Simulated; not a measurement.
# AgB3: a trial structure relaxed

Where does AgB3 go from the start given, Li3N type (P6/mmm, No. 191)?

Program: an electronic-structure code. Level of theory: DFT PBE, scalar-relativistic, plane waves, PAW. These are calculated values, not measurements.

## 1. The system as given

The structure is hexagonal, space group P6/mmm (No. 191). The conventional cell has a = 3.547 Å, b = 3.547 Å, c = 3.744 Å, α = 90.00°, β = 90.00°, γ = 120.00°. Ag (site symmetry 6/mmm) has 8 B at 1.87 to 2.05 Å as nearest neighbours. B (site symmetry 6/mmm) is surrounded by 2 Ag at 1.87 Å. B (site symmetry -6m2) has 3 B at 2.05 Å and 3 Ag at 2.05 Å as nearest neighbours.

As a file:

```
Ag B
1.0
     3.54708    0.00000    0.00000
    -1.77354    3.07186    0.00000
     0.00000    0.00000    3.74358
Ag B
1 3
Direct
  0.00000 0.00000 0.00000
  0.00000 0.00000 0.50000
  0.33333 0.66667 0.00000
  0.66667 0.33333 0.00000
```

## 2. A first look at the start

File input.yaml:

```yaml
crystal:
  lattice:
    - [3.5470825063, 0.0, 0.0]
    - [-1.7735412532, 3.0718635599, 0.0]
    - [0.0, 0.0, 3.7435775009]
  atoms:
    - { symbol: Ag, position: [0.0, 0.0, 0.0] }
    - { symbol: B, position: [0.0, 0.0, 0.5] }
    - { symbol: B, position: [0.3333333333, 0.6666666667, 0.0] }
    - { symbol: B, position: [0.6666666667, 0.3333333333, 0.0] }
basis:
  ecutwfc: 420
kpoints:
  mp_grid: { grid: [6, 6, 6] }
hamiltonian:
  xc: pbe
scf:
  occupations: { method: gaussian, width: 0.1 }
  lower_state_search: "off"
output:
  forces: true
  stress: true
  eigenvalues: true
```

Run with:

```
dft run input.yaml --threads 1 --pin off --max-ram 2560MiB --backend cpu --events-out ev --progress --plain --runs-dir out
```

Standard output, cut to the lines that bear on the results:

```text
[...]
SCF converged after 6 iterations
Free energy (F): -8047.213357 eV
[...]
E sigma→0 (E₀):  -8047.211151 eV
Entropy (-TS):   -0.004412 eV (-1.103 meV/atom)
Fermi energy:    14.102324 eV
[...]
--- Forces (eV/Å), atoms counted from 1 ---
  atom   1  Ag    -0.00000000    -0.00000000     0.00000000
  atom   2  B      0.00000000     0.00000000     0.00000000
  atom   3  B     -0.00000000     0.00000000     0.00000000
  atom   4  B     -0.00000000    -0.00000000     0.00000000
[...]
--- Stress (GPa, compression-positive) ---
       40.805099      -0.000000       0.000000
       -0.000000      40.805099       0.000000
        0.000000       0.000000      80.606576
  P = ⅓ Tr σ = 54.0723 GPa (540.723 kbar)
--- Band table (eV; the first three rows and the last of 28) ---
  k-point 0: bands = ["-82.7655", "-46.2692", "-46.2382", "-46.2382", "-0.8551", "2.1494", "2.5950", "2.5950", "5.1767", "5.1767", "8.6969", "12.9306", "12.9306", "14.0682", "14.2332", "15.1084", "15.1084", "16.6127"]
[...]
```

It took 0.76 s on 1 thread of Intel Xeon 6975P-C (Granite Rapids), shared host; peak memory 0.35 GiB.

From the probe: pressure 54.1 GPa, largest force 0.00 eV/Å, gap on this mesh none (metal). With stress or forces this large, a rough relaxation on a coarse mesh goes ahead of the careful one.

## 3. A loose first relaxation

input.yaml: that of step 2 with these lines changed.

```diff
@@ -13,3 +13,3 @@
 kpoints:
-  mp_grid: { grid: [6, 6, 6] }
+  mp_grid: { grid: [6, 6, 4] }
 hamiltonian:
@@ -23 +23,6 @@
   eigenvalues: true
+relax:
+  adjacent_minimum: "off"
+  f_tol: 0.04
+  max_steps: 70
+  cell: { stress_tol: 0.4 }
```

Run with:

```
dft run input.yaml --threads 1 --pin off --max-ram 2560MiB --backend cpu --events-out ev --progress --plain --runs-dir out
```

Standard output:

```text
Warning: RAYON_NUM_THREADS=1 ignored (pool sized by the plan → 1); use --threads N
Engine: dft, x86_64-unknown-linux-gnu
Pseudopotentials: kind: paw
Pseudopotential: Ag, paw, valence charge 19, recommended cutoff 420 eV (normal), Ag.paw
Pseudopotential: B, paw, valence charge 3, recommended cutoff 420 eV (normal), B.paw
Functional definition: PBE
  parameter kappa = 0.804
  parameter beta = 0.06672455060314922
  exchange = pbe_x(kappa = kappa, mu = beta*pi^2/3)
  correlation = pbe_c(beta = beta)
Crystal: 4 atoms, lattice volume = 40.791 Å³
Basis set: ecut = 420 eV, 787 PW (Γ), exchange–correlation on 48×48×54 points (8 copies of the dense FFT grid, shifted against one another)
Bands: 18, of which v1, the nominal top of the filled ones, is band 14 counted from 1 (13 counted from 0)
Symmetry: 24 space group operations
Space group: P6/mmm (ITA 191), of the structure as read, at distance tolerance 3.4e-5 Å
k-points: 21 of 144
Non-local potential: Ag, projectors of the file, l = 0: 3, l = 1: 2, l = 2: 2, l = 3: 1
Non-local potential: B, projectors of the file, l = 0: 2, l = 1: 2, l = 2: 1
PAW form: soft (Blöchl's): semilocal exchange-correlation on the pseudo side does not see the compensation charge
PAW one-centre angular grid: Ag, 590 points (default); XC on 64 Gauss nodes
PAW one-centre angular grid: B, 110 points (default); XC on 64 Gauss nodes
Initial density: superposition of atomic densities (neutral atoms: chi_scale 0, normalization atom), corrected by the library's trained network
Initial wavefunctions: pseudopotential atomic-orbital guess
Functional: x = pbe(κ = 0.804, μ = 0.2195149727645171), c = pbe(β = 0.06672455060314922)
SCF iter   1: F=—  HF=-8047.213341 eV  |F-HF|=—  |Δ(HF+E_count)|=         —  Δρ=1.85e-2  dr2=2.66e-1  ethr=1.77e-3  ⟨swp⟩=5.4  Hψ=1744  notcnv=0
preconditioner: auto → none  [metal: Δε(μ)=0.035 eV  Ē_g=10.206 eV  σ=0.100 eV  W_gap=0.19  n_scr=8 (ndim 8)  ℏωp=26.0 eV  f_vac=0.000  D(μ)=3.24/eV (n_scr^D=28)  sad-step TF]
SCF iter   2: F=—  HF=-8047.185662 eV  |F-HF|=—  |Δ(HF+E_count)|=   2.77e-2  Δρ=1.28e-2  dr2=1.47e-1  ethr=9.48e-4  ⟨swp⟩=1.5  Hψ=562  notcnv=0
SCF iter   3: F=—  HF=-8047.154379 eV  |F-HF|=—  |Δ(HF+E_count)|=   3.13e-2  Δρ=5.36e-3  dr2=1.20e-2  ethr=5.27e-4  ⟨swp⟩=2.1  Hψ=528  notcnv=0
SCF iter   4: F=—  HF=-8047.151663 eV  |F-HF|=—  |Δ(HF+E_count)|=   2.72e-3  Δρ=8.91e-4  dr2=1.79e-4  ethr=4.30e-5  ⟨swp⟩=2.3  Hψ=668  notcnv=0
SCF iter   5: F=—  HF=-8047.151794 eV  |F-HF|=—  |Δ(HF+E_count)|=   1.31e-4  Δρ=8.17e-5  dr2=1.14e-6  ethr=6.38e-7  ⟨swp⟩=2.1  Hψ=587  notcnv=0  defer=1
SCF iter   6: F=—  HF=-8047.151768 eV  |F-HF|=—  |Δ(HF+E_count)|=   2.56e-5  Δρ=9.49e-6  dr2=2.07e-8  ethr=3.57e-10  ⟨swp⟩=7.3  Hψ=1860  notcnv=0
SCF iter   7: F=-8047.151768 eV  HF=-8047.151768 eV  |F-HF|=4.46e-11  |Δ(HF+E_count)|=   1.81e-8  Δρ=8.17e-7  dr2=2.26e-10  ethr=7.39e-11  ⟨swp⟩=2.0  Hψ=1260  notcnv=0
SCF 1 converged in 7 iterations: F = -8047.151768 eV  dr2 = 2.26e-10
relax step   1: F+E_penalty+E_count = -8047.15176838 eV  Δ(F+E_penalty+E_count) = +0.000e0 eV  max|allowed force component| = 8.789e-17 eV/Å  Δτ_max = 0.0000 Å  P = +53.547 GPa  Ω = 40.791 Å³  (7 SCF iters, dr2 threshold 1.00e-7 eV, accepted)
Crystal: 4 atoms, lattice volume = 44.869 Å³
Basis set: ecut = 420 eV, 865 PW (Γ), exchange–correlation on 48×48×54 points (8 copies of the dense FFT grid, shifted against one another)
Initial density: handed on by an earlier stage of this run
Initial wavefunctions: those handed on with the density
iter 1 solved again at ethr=1.38e-3 eV; its pass at ethr=3.10e-3 eV (dr2=3.86e-1 eV) is discarded
SCF iter   1: F=—  HF=-8048.428976 eV  |F-HF|=—  |Δ(HF+E_count)|=         —  Δρ=2.59e-2  dr2=3.93e-1  ethr=1.38e-3  ⟨swp⟩=1.0  Hψ=2284  notcnv=0
preconditioner: auto → none  [metal: Δε(μ)=0.091 eV  Ē_g=9.681 eV  σ=0.100 eV  W_gap=0.48  n_scr=8 (ndim 8)  ℏωp=24.8 eV  f_vac=0.000  D(μ)=2.56/eV (n_scr^D=22)]
SCF iter   2: F=—  HF=-8048.335027 eV  |F-HF|=—  |Δ(HF+E_count)|=   9.39e-2  Δρ=8.41e-3  dr2=1.72e-2  ethr=1.38e-3  ⟨swp⟩=2.1  Hψ=642  notcnv=0
SCF iter   3: F=—  HF=-8048.328957 eV  |F-HF|=—  |Δ(HF+E_count)|=   6.07e-3  Δρ=3.12e-3  dr2=4.42e-3  ethr=6.14e-5  ⟨swp⟩=2.9  Hψ=789  notcnv=0
SCF iter   4: F=—  HF=-8048.327664 eV  |F-HF|=—  |Δ(HF+E_count)|=   1.29e-3  Δρ=3.48e-4  dr2=4.02e-5  ethr=1.58e-5  ⟨swp⟩=2.1  Hψ=561  notcnv=0
SCF iter   5: F=—  HF=-8048.327669 eV  |F-HF|=—  |Δ(HF+E_count)|=   4.62e-6  Δρ=7.24e-5  dr2=2.92e-6  ethr=1.44e-7  ⟨swp⟩=2.0  Hψ=584  notcnv=0
SCF iter   6: F=-8048.327668 eV  HF=-8048.327668 eV  |F-HF|=5.06e-10  |Δ(HF+E_count)|=   3.61e-7  Δρ=6.52e-6  dr2=1.46e-8  ethr=1.43e-9  ⟨swp⟩=6.0  Hψ=1654  notcnv=0
SCF 2 converged in 6 iterations: F = -8048.327668 eV  dr2 = 1.46e-8
relax step   2: F+E_penalty+E_count = -8048.32766843 eV  Δ(F+E_penalty+E_count) = -1.176e0 eV  max|allowed force component| = 4.626e-18 eV/Å  Δτ_max = 0.0000 Å  P = +29.696 GPa  Ω = 44.869 Å³  energy of the carried Pulay correction = -5.234e-3 eV  (6 SCF iters, dr2 threshold 4.00e-7 eV, accepted)
Crystal: 4 atoms, lattice volume = 48.696 Å³
Basis set: ecut = 420 eV, 949 PW (Γ), exchange–correlation on 48×48×54 points (8 copies of the dense FFT grid, shifted against one another)
iter 1 solved again at ethr=1.12e-3 eV; its pass at ethr=3.10e-3 eV (dr2=3.15e-1 eV) is discarded
SCF iter   1: F=—  HF=-8049.026650 eV  |F-HF|=—  |Δ(HF+E_count)|=         —  Δρ=2.13e-2  dr2=3.19e-1  ethr=1.12e-3  ⟨swp⟩=1.0  Hψ=2267  notcnv=0
preconditioner: auto → Kerker (q_TF=auto, 2.488 Å⁻¹)  [metal: Δε(μ)=0.060 eV  Ē_g=9.041 eV  σ=0.100 eV  W_gap=0.30  n_scr=20 (ndim 8)  ℏωp=23.8 eV  f_vac=0.000  D(μ)=2.03/eV (n_scr^D=20)]
SCF iter   2: F=—  HF=-8048.956580 eV  |F-HF|=—  |Δ(HF+E_count)|=   7.01e-2  Δρ=6.72e-3  dr2=1.46e-2  ethr=1.12e-3  ⟨swp⟩=2.1  Hψ=627  notcnv=0
SCF iter   3: F=—  HF=-8048.952691 eV  |F-HF|=—  |Δ(HF+E_count)|=   3.89e-3  Δρ=3.40e-3  dr2=4.33e-3  ethr=5.22e-5  ⟨swp⟩=1.3  Hψ=592  notcnv=0
SCF iter   4: F=—  HF=-8048.951471 eV  |F-HF|=—  |Δ(HF+E_count)|=   1.22e-3  Δρ=4.38e-4  dr2=5.72e-5  ethr=1.54e-5  ⟨swp⟩=2.5  Hψ=717  notcnv=0
SCF iter   5: F=—  HF=-8048.951476 eV  |F-HF|=—  |Δ(HF+E_count)|=   5.11e-6  Δρ=9.95e-5  dr2=4.69e-6  ethr=2.04e-7  ⟨swp⟩=2.4  Hψ=669  notcnv=0
SCF iter   6: F=—  HF=-8048.951476 eV  |F-HF|=—  |Δ(HF+E_count)|=   1.56e-8  Δρ=3.41e-5  dr2=1.21e-6  ethr=1.43e-9  ⟨swp⟩=5.9  Hψ=1656  notcnv=0
SCF iter   7: F=-8048.951476 eV  HF=-8048.951476 eV  |F-HF|=6.39e-9  |Δ(HF+E_count)|=   1.28e-7  Δρ=9.58e-6  dr2=6.14e-8  ethr=1.43e-9  ⟨swp⟩=4.7  Hψ=1457  notcnv=0
SCF 3 converged in 7 iterations: F = -8048.951476 eV  dr2 = 6.14e-8
relax step   3: F+E_penalty+E_count = -8048.95147592 eV  Δ(F+E_penalty+E_count) = -6.238e-1 eV  max|allowed force component| = 4.626e-17 eV/Å  Δτ_max = 0.0000 Å  P = +14.703 GPa  Ω = 48.696 Å³  energy of the carried Pulay correction = -9.717e-3 eV  (7 SCF iters, dr2 threshold 4.00e-7 eV, accepted)
[... 12 lines left out ...]
relax step   4: F+E_penalty+E_count = -8049.24780824 eV  Δ(F+E_penalty+E_count) = -2.963e-1 eV  max|allowed force component| = 1.388e-16 eV/Å  Δτ_max = 0.0000 Å  P = +5.154 GPa  Ω = 52.520 Å³  energy of the carried Pulay correction = -1.384e-2 eV  (7 SCF iters, dr2 threshold 4.00e-7 eV, accepted)
[... 11 lines left out ...]
relax step   5: F+E_penalty+E_count = -8049.36270342 eV  Δ(F+E_penalty+E_count) = -1.149e-1 eV  max|allowed force component| = 1.850e-16 eV/Å  Δτ_max = 0.0000 Å  P = +1.635 GPa  Ω = 54.517 Å³  energy of the carried Pulay correction = -1.588e-2 eV  (6 SCF iters, dr2 threshold 4.00e-7 eV, accepted)
[... 11 lines left out ...]
relax step   6: F+E_penalty+E_count = -8049.37614889 eV  Δ(F+E_penalty+E_count) = -1.345e-2 eV  max|allowed force component| = 1.018e-16 eV/Å  Δτ_max = 0.0000 Å  P = +0.082 GPa  Ω = 55.446 Å³  energy of the carried Pulay correction = -1.680e-2 eV  (6 SCF iters, dr2 threshold 4.00e-7 eV, accepted)
[... 11 lines left out ...]
relax step   7: F+E_penalty+E_count = -8049.47301763 eV  Δ(F+E_penalty+E_count) = -9.687e-2 eV  max|allowed force component| = 6.476e-17 eV/Å  Δτ_max = 0.0000 Å  P = +2.044 GPa  Ω = 55.446 Å³  stress off target by 4.40e0 GPa  SCF on the basis re-selected at this cell (its energy is not comparable with the rows above)  (6 SCF iters)
[... 12 lines left out ...]
relax step   8: F+E_penalty+E_count = -8049.49405403 eV  Δ(F+E_penalty+E_count) = -2.104e-2 eV  max|allowed force component| = 1.388e-16 eV/Å  Δτ_max = 0.0000 Å  P = +0.545 GPa  Ω = 56.677 Å³  energy of the carried Pulay correction = -8.827e-4 eV  (6 SCF iters, dr2 threshold 4.00e-7 eV, accepted)
[... 10 lines left out ...]
relax step   9: F+E_penalty+E_count = -8049.49973521 eV  Δ(F+E_penalty+E_count) = -5.681e-3 eV  max|allowed force component| = 1.064e-16 eV/Å  Δτ_max = 0.0000 Å  P = +0.068 GPa  Ω = 57.421 Å³  energy of the carried Pulay correction = -1.445e-3 eV  (5 SCF iters, dr2 threshold 4.00e-7 eV, accepted)
Basis set: ecut = 420 eV, 1119 PW (Γ), exchange–correlation on 50×50×64 points (8 copies of the dense FFT grid, shifted against one another)
iter 1 solved again at ethr=8.43e-8 eV; its pass at ethr=3.10e-3 eV (dr2=2.36e-5 eV) is discarded
SCF iter   1: F=—  HF=-8049.501238 eV  |F-HF|=—  |Δ(HF+E_count)|=         —  Δρ=9.59e-5  dr2=7.94e-7  ethr=8.43e-8  ⟨swp⟩=3.2  Hψ=2727  notcnv=0
preconditioner: auto → Resta (q_TF=auto, 2.421 Å⁻¹)  ε∞=8.8  [insulator: Δε(μ)=0.369 eV  Ē_g=7.865 eV  σ=0.100 eV  W_gap=0.85  n_scr=20 (ndim 8)  ℏωp=21.9 eV  f_vac=0.000  D(μ)=0.37/eV (n_scr^D=0)  ε∞_Penn≈8.8]
SCF iter   2: F=—  HF=-8049.501221 eV  |F-HF|=—  |Δ(HF+E_count)|=   1.70e-5  Δρ=4.97e-5  dr2=2.41e-7  ethr=2.83e-9  ⟨swp⟩=2.0  Hψ=580  notcnv=0
SCF iter   3: F=—  HF=-8049.501227 eV  |F-HF|=—  |Δ(HF+E_count)|=   6.04e-6  Δρ=1.26e-5  dr2=8.50e-8  ethr=8.60e-10  ⟨swp⟩=2.0  Hψ=585  notcnv=0
SCF iter   4: F=—  HF=-8049.501227 eV  |F-HF|=—  |Δ(HF+E_count)|=   1.22e-7  Δρ=3.93e-6  dr2=1.04e-8  ethr=3.03e-10  ⟨swp⟩=2.0  Hψ=562  notcnv=0
SCF iter   5: F=-8049.501227 eV  HF=-8049.501227 eV  |F-HF|=1.02e-9  |Δ(HF+E_count)|=   2.42e-8  Δρ=1.28e-6  dr2=1.87e-9  ethr=9.14e-12  ⟨swp⟩=4.0  Hψ=1251  notcnv=0
SCF 10 converged in 5 iterations: F = -8049.501227 eV  dr2 = 1.87e-9
relax step  10: F+E_penalty+E_count = -8049.50122725 eV  Δ(F+E_penalty+E_count) = -1.492e-3 eV  max|allowed force component| = 1.480e-16 eV/Å  Δτ_max = 0.0000 Å  P = +0.059 GPa  Ω = 57.421 Å³  stress off target by 3.93e-1 GPa  SCF on the basis re-selected at this cell (its energy is not comparable with the rows above)  (5 SCF iters)
basis re-selected at this cell: Δ(F+E_penalty+E_count) = -1.492e-3 eV, ΔP = -0.009 GPa vs the last step (what re-selecting the basis moved, of the pressure what is left beyond the Pulay correction that the steps carried, after the strain that the cell walked since its last selection, with what the two solves' SCF thresholds leave and, on support functions, any second-order correction that the steps lacked; it is no measure of the basis error at this ecutwfc). The dense FFT grid was sized anew with the basis: this SCF ran on 25×25×32 points, the steps before it on 27×27×32, so part of this shift can come from that change (see relax.cell in the input reference). This SCF's stress stands 3.93e-1 GPa from its target on what of the cell is left free (relax.cell.stress_tol is 4.00e-1 GPa) and its largest allowed force component is 1.48e-16 eV/Å (relax.f_tol is 4.00e-2 eV/Å): within both
SCF converged after 5 iterations
Free energy (F): -8049.501227 eV
Harris-Foulkes:  -8049.501227 eV  (|F-HF|=1.02e-9)
Internal energy: -8049.499360 eV  (E = F + TS)
E sigma→0 (E₀):  -8049.500294 eV
Entropy (-TS):   -0.001867 eV (-0.467 meV/atom)
Fermi energy:    8.180833 eV
--- Per-component energies (eV) ---
  E_band       = -423.870126
  E_kinetic    = 645.743083
  E_local      = -3964.978644  (includes V_loc(G=0)·N_el)
  E_nonlocal   = 114.677094
  E_hartree    = 1765.753785
  E_xc         = -273.910676
  E_vxc        = -339.888680  (∫ρ·V_xc dr)
  E_paw        = -4132.338566  (= ΣΔE_a)
  E_vpaw       = -410.932774  (= ΣTr[D̂ρ^β])
  E_aug_tail   = 0.000300  (compensation charges beyond the density's cutoff)
  E_ewald      = -2204.445737
  E_smearing   = -0.001867  (= −TS)
  E_closure    = -0.000000  (closes the sum)
  Σ components = -8049.501227   (vs F -8049.501227, Δ=0.00e0)
--- Forces (eV/Å), atoms counted from 1 ---
  atom   1  Ag     0.00000000     0.00000000     0.00000000
  atom   2  B      0.00000000     0.00000000     0.00000000
  atom   3  B     -0.00000000    -0.00000000     0.00000000
  atom   4  B      0.00000000     0.00000000     0.00000000
  max |Σ_I F_I| component: 1.85e-17 eV/Å
--- Stress (GPa, compression-positive) ---
       -0.107720      -0.000000       0.000000
       -0.000000      -0.107720       0.000000
        0.000000       0.000000       0.392743
  P = ⅓ Tr σ = 0.0591 GPa (0.591 kbar)
--- Band table (eV; the first three rows and the last of 21) ---
  k-point 0: bands = ["-85.9730", "-49.5219", "-49.5219", "-49.2239", "-3.9173", "-0.3849", "-0.3849", "0.1780", "2.0790", "2.0790", "4.0585", "6.0254", "8.8108", "9.1984", "9.1984", "10.1223", "10.1223", "10.7868"]
  k-point 1: bands = ["-85.9730", "-49.5218", "-49.5218", "-49.2239", "-3.8346", "-0.3823", "-0.3823", "0.3754", "2.0416", "2.0416", "2.6931", "7.2516", "8.8496", "9.5793", "9.5793", "10.1415", "10.1415", "10.9777"]
  k-point 2: bands = ["-85.9730", "-49.5218", "-49.5218", "-49.2239", "-3.7474", "-0.3799", "-0.3799", "0.8582", "1.5156", "2.0051", "2.0051", "7.8839", "8.8901", "10.1611", "10.1611", "10.2904", "10.2904", "10.8414"]
  k-point 20: bands = ["-85.9728", "-49.5262", "-49.5262", "-49.2233", "-0.7239", "-0.7239", "0.4606", "1.4117", "1.4117", "2.3205", "2.5077", "2.5077", "2.9382", "7.5467", "7.5467", "11.4490", "11.4490", "11.5891"]
--- Relaxed structure (8 steps of the walk, 8 accepted, 2 SCFs on fresh bases) ---
  F+E_penalty+E_count = -8049.50122725 eV   max|allowed force component| = 1.480e-16 eV/Å   (the final SCF, on the basis selected at the relaxed cell)
  cell:  # Å, volume = 57.4208 Å³
    - [3.7399612750505855, 3.043707339703021e-11, 0.0]
    - [-1.869980637551652, 3.2389014733486285, 0.0]
    - [0.0, 0.0, 4.740286809135723]
  atoms:
    - { symbol: Ag, position: [2.650530109902172e-34, -8.751291070596226e-35, 0.0] }
    - { symbol: B, position: [-1.7812789773873169e-34, 8.490058501250445e-35, 0.5] }
    - { symbol: B, position: [0.33333333333333337, 0.6666666666666667, 0.0] }
    - { symbol: B, position: [0.6666666666666667, 0.3333333333333333, 0.0] }
```

It took 7.3 s on 1 thread of Intel Xeon 6975P-C (Granite Rapids), shared host; peak memory 0.37 GiB.

Step by step:

```csv
step,energy from step 1 (eV/cell),largest force component (eV/Å),pressure (GPa),volume (Å³)
1,0.0000,0.0000,53.55,40.79
2,-1.1759,0.0000,29.70,44.87
3,-1.7997,0.0000,14.70,48.70
4,-2.0960,0.0000,5.15,52.52
5,-2.2109,0.0000,1.64,54.52
6,-2.2244,0.0000,0.08,55.45
7,-2.3212,0.0000,2.04,55.45
8,-2.3423,0.0000,0.55,56.68
9,-2.3480,0.0000,0.07,57.42
10,-2.3495,0.0000,0.06,57.42
```

Step 1 is the start. Steps 7, 10 each repeat the geometry before them on a plane-wave basis chosen anew, so the energy can jump there without any move.

|  | before | after | change |
| --- | --- | --- | --- |
| a (Å) | 3.547 | 3.740 | +5.4 % |
| b (Å) | 3.547 | 3.740 | +5.4 % |
| c (Å) | 3.744 | 4.740 | +26.6 % |
| volume (Å³/atom) | 10.20 | 14.36 | +40.8 % |
| shortest distance (Å) | 1.872 | 2.159 | +15.4 % |
| space group (0.01 Å) | P6/mmm | P6/mmm | same |

The run keeps the 24 symmetry operations of the start, so it could not have lowered the symmetry.

[end of part 1 of 4]
